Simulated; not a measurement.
Working through a comparison of dispersion corrections of ClFH2SSn, SMILES [F][SnH]([SH])[Cl]

Program: an electronic-structure code, Python API.

`clfh2ssn.xyz`
```text
6

F    -1.88230    0.42970   -1.29060
Sn   -0.25350   -0.06710   -0.49170
S     0.04530    1.15600    1.55470
Cl   -0.22800   -2.36300   -0.03720
H     1.07030    0.27620   -1.60710
H     1.29030    0.50420    1.82570
```

Run as a notebook:

In [1]:
```python
from dataclasses import dataclass

import dft as az
```

In [2]:
```python
@dataclass(frozen=True)
class Settings:
    basis_set: str = "def2-SVP"


settings = Settings()
```

In [3]:
```python
clfh2ssn = az.Crystal.molecule_from_extxyz("clfh2ssn.xyz")

model = clfh2ssn.calculation()
model = model.basis(gaussian=settings.basis_set)
model = model.accuracy("high")
for name in ["pbe", "r2scan"]:
    for correction in ("d3bj", "d4"):
        rep = model.functional(name, dispersion=correction).run().report
        print(f"{name:8s} {correction:5s} total {rep['free_energy_ev']:.5f} eV, of which dispersion {1000 * rep['dispersion']['energy']['ev']:.2f} meV")
```
```text
pbe      d3bj  total -31919.19357 eV, of which dispersion -149.99 meV
pbe      d4    total -31919.20927 eV, of which dispersion -165.69 meV
DeckWarning: the engine holds no damping parameters fitted to this dispersion correction and functional, so the run takes those fitted to r2scan beside the three-body term, which d3bj leaves out (hamiltonian.dispersion, under Limitations)
r2scan   d3bj  total -31931.23796 eV, of which dispersion -43.16 meV
r2scan   d4    total -31931.23256 eV, of which dispersion -37.76 meV
```

Notes:
- The settings weren't tested for convergence.
- Warnings are shown shortened and without file and line.
- The geometry is a force-field or estimated start, not a minimum of this method, and the basis set is short of its limit. D4 holds the three-body term, and d3bj doesn't.
- def2 sets replace the cores of elements past krypton by effective core potentials.
- A dispersion term here runs with damping parameters fitted for another variant or functional.
- Finished in 47 s on 1 thread of Arm Neoverse V2, with other jobs on the host, peak memory 0.32 GiB.
